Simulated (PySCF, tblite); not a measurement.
# C6H8O2SeSi: geometry, infrared bands and NMR shifts

What infrared bands and NMR shifts should C6H8O2SeSi (`[SeH][SiH2]O/C=C/c1ccco1`) show?

Programs: tblite 0.8.0 and PySCF 2.14.0, with density-fitted response routines of our own. Each step states its level of theory. These are calculated values for one molecule in the gas phase, unless marked as measured. Atoms are numbered from 0 throughout.

## (1) The starting structure

18 atoms, charge 0, multiplicity 1; geometry from: force field or distance geometry start.

Bonds of the start (Å): Se0–Si1 2.26, Si1–O2 1.75, O2–C3 1.42, C3–C4 1.35, C4–C5 1.47, C5–C6 1.36, C6–C7 1.37, C7–C8 1.38, C8–O9 1.29, O9–C5 1.33, Se0–H10 1.54, Si1–H11 1.46, Si1–H12 1.46, C3–H13 1.07, C4–H14 1.09, C6–H15 1.10, C7–H16 1.09, C8–H17 1.08.

## (2) Optimising the geometry with GFN2-xTB

The job: settings as JSON, then the geometry in Å.

```
{"job": {"kind": "relax", "xc": "GFN2-xTB", "basis": "xTB"}, "charge": 0, "multiplicity": 1}
Se     4.838200     0.801700    -0.807900
Si     3.326200    -0.870600    -0.644900
O      2.203200    -0.405900     0.614700
C      1.003600     0.165100     0.117200
C     -0.129700    -0.535800     0.344700
C     -1.430300    -0.044700    -0.128500
C     -2.636100    -0.652700     0.026100
C     -3.558900     0.171300    -0.556900
C     -2.844400     1.245300    -1.048300
O     -1.595000     1.101900    -0.777200
H      4.157300     2.105700    -0.348600
H      3.895300    -2.157200    -0.260400
H      2.575100    -1.001300    -1.892400
H      0.995000     1.104800    -0.400500
H     -0.094500    -1.487700     0.874200
H     -2.818300    -1.609500     0.540700
H     -4.634900    -0.017100    -0.614900
H     -3.260300     2.093100    -1.578300
```

The run is started by

```bash
$ OMP_NUM_THREADS=1 python probes_run.py task.json out
```

The driver reads the jobs from task.json and runs them one after another.

The program printed:

```text
step      E/eV     max force
  0    -815.77290    3.121
  1    -816.16262    1.655
  2    -816.28190    0.757
  3    -816.33034    0.733
  4    -816.34863    0.486
  5    -816.37207    0.430
  6    -816.39098    0.445
  7    -816.41389    0.379
  8    -816.42862    0.294
  9    -816.43962    0.251
 10    -816.44685    0.260
 11    -816.45255    0.203
 12    -816.45761    0.165
 13    -816.46294    0.217
 14    -816.46886    0.221
 15    -816.47371    0.177
 16    -816.47653    0.131
 17    -816.47842    0.136
 18    -816.48039    0.152
 19    -816.48295    0.189
 20    -816.48598    0.171
 21    -816.48903    0.147
 22    -816.49194    0.116
 23    -816.49484    0.126
 24    -816.49732    0.113
 25    -816.49893    0.080
 26    -816.49995    0.067
 27    -816.50076    0.072
 28    -816.50160    0.069
 29    -816.50248    0.065
 30    -816.50341    0.066
 31    -816.50448    0.088
 32    -816.50593    0.114
 33    -816.50782    0.129
 34    -816.51003    0.125
 35    -816.51247    0.102
 36    -816.51538    0.137
 37    -816.51910    0.161
 38    -816.52355    0.157
 39    -816.52805    0.150
 40    -816.53206    0.138
 41    -816.53585    0.163
 42    -816.54018    0.173
 43    -816.54437    0.199
 44    -816.54227    0.300
 45    -816.54952    0.139
 46    -816.55155    0.123
 47    -816.55744    0.113
 48    -816.55881    0.102
 49    -816.56047    0.114
 50    -816.56150    0.107
 51    -816.56319    0.121
 52    -816.56505    0.112
 53    -816.56660    0.102
 54    -816.56771    0.093
 55    -816.56874    0.121
 56    -816.57000    0.104
 57    -816.57166    0.084
 58    -816.57362    0.085
 59    -816.57594    0.100
 60    -816.57779    0.095
 61    -816.57886    0.093
 62    -816.57942    0.080
 63    -816.57990    0.079
 64    -816.58063    0.072
 65    -816.58241    0.065
 66    -816.58346    0.073
 67    -816.58544    0.101
 68    -816.58742    0.118
 69    -816.58982    0.128
 70    -816.59215    0.125
 71    -816.59400    0.111
 72    -816.59625    0.113
 73    -816.59870    0.117
 74    -816.60052    0.123
 75    -816.60114    0.158
 76    -816.60322    0.075
 77    -816.60456    0.064
 78    -816.60668    0.075
 79    -816.60784    0.085
 80    -816.60888    0.080
 81    -816.60974    0.065
 82    -816.61084    0.055
 83    -816.61148    0.050
 84    -816.61190    0.041
 85    -816.61217    0.035
 86    -816.61251    0.049
 87    -816.61300    0.065
 88    -816.61366    0.074
 89    -816.61449    0.065
 90    -816.61548    0.074
 91    -816.61653    0.090
 92    -816.61758    0.089
 93    -816.61864    0.074
 94    -816.61971    0.074
 95    -816.62064    0.056
 96    -816.62131    0.045
 97    -816.62171    0.047
 98    -816.62204    0.045
 99    -816.62247    0.051
100    -816.62313    0.062
101    -816.62377    0.052
102    -816.62409    0.031
103    -816.62420    0.023
104    -816.62427    0.025
105    -816.62435    0.026
106    -816.62446    0.024
107    -816.62454    0.022
108    -816.62460    0.021
109    -816.62465    0.020
110    -816.62471    0.021
111    -816.62477    0.024
112    -816.62485    0.027
113    -816.62492    0.023
114    -816.62501    0.022
115    -816.62509    0.022
116    -816.62518    0.025
117    -816.62528    0.035
118    -816.62545    0.043
119    -816.62574    0.047
120    -816.62624    0.062
121    -816.62685    0.070
122    -816.62741    0.058
123    -816.62788    0.052
124    -816.62821    0.034
125    -816.62837    0.074
126    -816.62858    0.034
127    -816.62872    0.031
128    -816.62891    0.040
129    -816.62917    0.039
130    -816.62956    0.046
131    -816.63005    0.049
132    -816.63034    0.062
133    -816.63053    0.067
134    -816.63079    0.042
135    -816.63104    0.030
136    -816.63138    0.025
137    -816.63161    0.031
138    -816.63186    0.034
139    -816.63209    0.031
140    -816.63223    0.025
141    -816.63229    0.032
142    -816.63237    0.021
143    -816.63245    0.021
144    -816.63254    0.027
145    -816.63261    0.022
146    -816.63267    0.017
147    -816.63272    0.013
148    -816.63275    0.012
149    -816.63277    0.012
150    -816.63280    0.012
151    -816.63283    0.012
152    -816.63287    0.015
153    -816.63293    0.020
154    -816.63303    0.026
155    -816.63315    0.026
156    -816.63328    0.018
157    -816.63338    0.020
158    -816.63341    0.024
159    -816.63346    0.025
160    -816.63350    0.018
161    -816.63357    0.012
162    -816.63360    0.008
```

Relaxation path: (not every step is listed)

```
step  energy from step 0 (eV)  largest force (eV/Å)
   0                   0.0000                3.1209
   1                  -0.3897                1.6549
   2                  -0.5090                0.7572
   3                  -0.5574                0.7332
   4                  -0.5757                0.4860
   5                  -0.5992                0.4302
   6                  -0.6181                0.4454
   7                  -0.6410                0.3795
   8                  -0.6557                0.2939
  22                  -0.7190                0.1162
  36                  -0.7425                0.1369
  50                  -0.7886                0.1071
  64                  -0.8077                0.0723
  78                  -0.8338                0.0755
  92                  -0.8447                0.0887
 106                  -0.8516                0.0241
 120                  -0.8533                0.0619
 134                  -0.8579                0.0421
 148                  -0.8598                0.0122
 157                  -0.8605                0.0197
 158                  -0.8605                0.0239
 159                  -0.8606                0.0248
 160                  -0.8606                0.0177
 161                  -0.8607                0.0119
 162                  -0.8607                0.0083
```

Distances of close pairs at the start and the end, largest changes first:

```
   bond  before (Å)  after (Å)  change (Å)
 Si1–O2       1.750      1.620      -0.130
Se0–H10       1.541      1.437      -0.104
  O2–C3       1.419      1.347      -0.072
  C8–O9       1.286      1.343      +0.057
  C6–C7       1.368      1.412      +0.045
  C4–C5       1.469      1.437      -0.032
 C6–H15       1.102      1.071      -0.031
Se0–Si1       2.260      2.291      +0.031
```

The final coordinates are the input of the step that follows.

## (3) Harmonic vibrations with GFN2-xTB

The job: settings as JSON, then the geometry in Å.

```
{"job": {"kind": "ir", "xc": "GFN2-xTB", "basis": "xTB"}, "charge": 0, "multiplicity": 1}
Se     4.069849     1.435258    -0.877703
Si     3.641542    -0.799437    -0.611364
O      2.120355    -1.016147    -0.098202
C      0.965337    -0.371249    -0.351459
C     -0.214562    -0.846202     0.051748
C     -1.461024    -0.170823    -0.181259
C     -2.739848    -0.529360     0.169756
C     -3.585193     0.497553    -0.304706
C     -2.768297     1.404419    -0.907023
O     -1.485360     1.012740    -0.839120
H      3.077408     1.879897     0.061529
H      4.383513    -1.364578     0.499702
H      3.861157    -1.380861    -1.928846
H      1.047094     0.566742    -0.890542
H     -0.269845    -1.784736     0.581584
H     -3.029956    -1.414074     0.698337
H     -4.649981     0.554612    -0.210293
H     -2.970948     2.332565    -1.403314
```

The program printed:

```text
mode    cm-1     km/mol
  1      22.6      0.62
  2      31.6      1.23
  3      61.9      1.27
  4      90.8     17.83
  5     104.7      3.75
  6     128.8      2.62
  7     187.8      1.16
  8     233.5      2.01
  9     315.6      8.64
 10     356.3      5.05
 11     363.4     40.74
 12     431.0     13.50
 13     488.4     53.05
 14     577.1     75.07
 15     583.7      1.83
 16     596.9     58.54
 17     646.0      2.51
 18     707.2    183.51
 19     729.8    319.87
 20     750.1     62.53
 21     760.3    112.91
 22     763.1     32.63
 23     813.0      8.24
 24     843.3      2.14
 25     857.2     74.10
 26     861.6    154.53
 27     949.6     20.83
 28     976.9     20.04
 29    1045.5     20.69
 30    1097.9     26.49
 31    1132.2      3.24
 32    1187.0    376.95
 33    1204.2    250.49
 34    1234.7     85.37
 35    1283.9    123.64
 36    1299.5      2.85
 37    1376.0     10.43
 38    1470.4     20.57
 39    1565.2     14.65
 40    1665.0    166.57
 41    2074.8    379.24
 42    2303.3    253.63
 43    2364.0    210.37
 44    3015.2     28.93
 45    3103.9     12.96
 46    3169.4      3.42
 47    3182.3     17.92
 48    3192.5     18.73
```

The strongest bands and the atoms that carry them (share of the mass-weighted mode):

```
cm⁻¹  km/mol                        atoms
 707   183.5  H12 30 %, H11 22 %, C4 14 %
 730   319.9  H12 30 %, C4 18 %, H11 15 %
1187   376.9    O2 27 %, C3 14 %, C8 12 %
1204   250.5   H14 33 %, C3 20 %, O2 19 %
1665   166.6             C4 48 %, C3 44 %
2075   379.2                     H10 99 %
2303   253.6                     H12 96 %
2364   210.4                     H11 97 %
```

## (4) Shielding tensors: PBE0/pcSseg-1

The job, as its differences from that of step 3:

```diff
@@ -1,2 +1,2 @@
-{"job": {"kind": "ir", "xc": "GFN2-xTB", "basis": "xTB"}, "charge": 0, "multiplicity": 1}
+{"job": {"kind": "nmr", "xc": "PBE0", "basis": "pcSseg-1"}, "charge": 0, "multiplicity": 1}
 Se     4.069849     1.435258    -0.877703
```

Method: GIAO PBE0/pcSseg-1 NMR shielding, non-relativistic, gas phase.

The program printed:

```text
coarse grid: 74960 points
cycle   1  E = -3073.6954587907  dE =  8.997e-01  |g| = 9.664e-01  |ddm| = 4.272e+00
cycle   2  E = -3073.6107887803  dE =  8.467e-02  |g| = 1.073e+00  |ddm| = 1.449e+00
cycle   3  E = -3073.7956545935  dE = -1.849e-01  |g| = 2.584e-01  |ddm| = 1.038e+00
cycle   4  E = -3073.8059027546  dE = -1.025e-02  |g| = 7.645e-02  |ddm| = 2.475e-01
cycle   5  E = -3073.8071180459  dE = -1.215e-03  |g| = 3.051e-02  |ddm| = 9.733e-02
cycle   6  E = -3073.8073379404  dE = -2.199e-04  |g| = 5.991e-03  |ddm| = 2.988e-02
cycle   7  E = -3073.8073454645  dE = -7.524e-06  |g| = 2.120e-03  |ddm| = 6.099e-03
final grid: 157640 points
cycle   8  E = -3073.8073573029  dE =  1.854e-06  |g| = 3.681e-03  |ddm| = 4.610e-03
cycle   9  E = -3073.8073501329  dE =  7.170e-06  |g| = 6.914e-03  |ddm| = 8.297e-03
cycle  10  E = -3073.8073599953  dE = -9.862e-06  |g| = 4.094e-04  |ddm| = 5.583e-03
cycle  11  E = -3073.8073600325  dE = -3.721e-08  |g| = 5.440e-05  |ddm| = 3.665e-04
cycle  12  E = -3073.8073600331  dE = -5.739e-10  |g| = 1.140e-05  |ddm| = 5.627e-05
converged SCF energy = -3073.8073600331

GIAO shielding tensors (ppm)
atom      isotropic    diamagn.    paramagn.     s11        s22        s33       span
  0 Se    2248.624    3003.522    -754.898   2012.686   2103.285   2629.901    617.215
  1 Si     359.340     878.882    -519.542    313.030    352.378    412.612     99.582
  2 O      225.791     397.682    -171.890    129.223    231.734    316.418    187.194
  3 C       41.572     255.525    -213.953    -51.276     63.854    112.136    163.412
  4 C       75.910     251.994    -176.084    -18.941     98.983    147.689    166.629
  5 C       29.635     250.926    -221.292    -42.055     30.918    100.042    142.097
  6 C       72.206     253.500    -181.294     -6.633     67.310    155.942    162.575
  7 C       68.545     260.869    -192.324    -20.375     64.782    161.229    181.603
  8 C       41.680     247.868    -206.188    -35.937     54.779    106.197    142.135
  9 O       53.457     398.201    -344.744    -76.441    -25.168    261.979    338.421
 10 H       31.202      33.153      -1.950     21.259     26.253     46.095     24.836
 11 H       25.813      27.520      -1.707     20.888     24.662     31.889     11.001
 12 H       25.754      27.021      -1.267     21.705     23.853     31.704      9.999
 13 H       24.171      34.965     -10.793     17.886     21.723     32.904     15.018
 14 H       25.469      32.878      -7.409     22.097     24.219     30.092      7.994
 15 H       25.352      33.113      -7.761     22.839     25.545     27.674      4.834
 16 H       25.098      30.461      -5.363     23.383     25.530     26.380      2.997
 17 H       24.351      29.172      -4.821     21.229     25.436     26.388      5.159
```

It took 1.7 min on 1 thread of Arm Neoverse N1, shared host; peak memory 1.1 GiB.

The references, computed at this level on geometries of the same kind, shield at (ppm): ¹H TMS 31.72, ¹³C TMS 186.9, ²⁹Si TMS 349.2, ¹⁷O H2O 336.1, ⁷⁷Se Me2Se 1758. Their shielding less the atom's gives the shift. The references are single molecules in the gas phase, so shifts against H2O, NH3, PH3, H3PO4 or CFCl3 are not on the usual liquid scales and can be off by tens of ppm. Atoms listed in one row are averaged.

```
   atoms                                                  environment  σ (ppm)  δ (ppm)
      C5          substituted aromatic carbon next to the ring oxygen     29.6    157.3
      C3                                 alkene carbon bearing oxygen     41.6    145.4
      C8                          aromatic CH next to the ring oxygen     41.7    145.2
      C7                                                  aromatic CH     68.5    118.4
      C6                                                  aromatic CH     72.2    114.7
      C4                β carbon of an enol-ether or enamine type C=C     75.9    111.0
     H13                  hydrogen on an alkene carbon bearing oxygen    24.17     7.55
     H17           hydrogen on an aromatic CH next to the ring oxygen    24.35     7.37
     H16                                   hydrogen on an aromatic CH    25.10     6.62
     H15                                   hydrogen on an aromatic CH    25.35     6.36
     H14  hydrogen on a β carbon of an enol-ether or enamine type C=C    25.47     6.25
H11, H12                        hydrogen on a silicon bonded to O, Se    25.78     5.93
     H10                          hydrogen on a selenium bonded to Si    31.20     0.51
     Se0                                     selenium bonded to Si, H     2249     -490
     Si1                                 silicon bonded to O, Se, 2 H    359.3    -10.2
      O9                                         aromatic ring oxygen     53.5    282.6
      O2                                       oxygen bonded to C, Si    225.8    110.3
```

The run also stored atomic charges by several schemes (e):

```
atoms  Mulliken    IAO  Hirshfeld  ESP fit
  Se0     -0.45  -0.26      -0.10    -0.30
  Si1      0.86   0.90       0.38     0.49
   O2     -0.58  -0.58      -0.19    -0.34
   C3      0.23   0.05       0.02     0.28
   C4     -0.19  -0.22      -0.09    -0.60
   C5      0.24   0.17       0.05     0.42
   C6     -0.15  -0.23      -0.09    -0.39
   C7     -0.15  -0.22      -0.09    -0.15
   C8      0.16   0.00       0.00    -0.24
   O9     -0.40  -0.24      -0.06    -0.07
```

Mayer bond orders: Se0–Si1 0.94, Si1–O2 0.95, O2–C3 0.93, C3–C4 1.78, C4–C5 1.08, C5–C6 1.48, C6–C7 1.28, C7–C8 1.60, C8–O9 1.08, O9–C5 1.05.

Ring of atoms C5, C6, C7, C8, O9: NICS(0) -10.8, NICS(1) -9.5, NICS(1)zz -23.8 ppm (means of both faces).

## (5) Outcome

```
                                                              quantity                                         value
                             strongest single infrared mode (GFN2-xTB)                         2075 cm⁻¹, 379 km/mol
                                          zero-point energy (GFN2-xTB)                                 74.6 kcal/mol
                                ¹³C shifts against TMS (PBE0/pcSseg-1)  157.3, 145.4, 145.2, 118.4, 114.7, 111.0 ppm
¹H shifts against TMS (PBE0/pcSseg-1, means over atoms taken as alike)  7.55, 7.37, 6.62, 6.36, 6.25, 5.93, 0.51 ppm
                             ⁷⁷Se shifts against Me2Se (PBE0/pcSseg-1)                                      -490 ppm
                               ²⁹Si shifts against TMS (PBE0/pcSseg-1)                                     -10.2 ppm
                                ¹⁷O shifts against H2O (PBE0/pcSseg-1)                              282.6, 110.3 ppm
```

What this shows: Relaxing lowered the energy by 0.861 eV in 162 steps; the close pair that moved most is Si1–O2, from 1.750 to 1.620 Å. All 48 modes are real, so the xTB geometry is a minimum. The strongest single mode, at 2075 cm⁻¹, moves mainly H10. GFN2-xTB is a fitted tight-binding method: band positions and strengths are rough. Its intensities can rank the bands wrongly. At PBE0/pcSseg-1: Shielding is most anisotropic at Se0 (span 617 ppm, paramagnetic term -755 ppm). NICS(1)zz of -24 ppm above the planar ring from C5 marks a diatropic (aromatic) ring current. Spin-orbit coupling is left out, which matters for shieldings and couplings at and beside the heavy atoms.
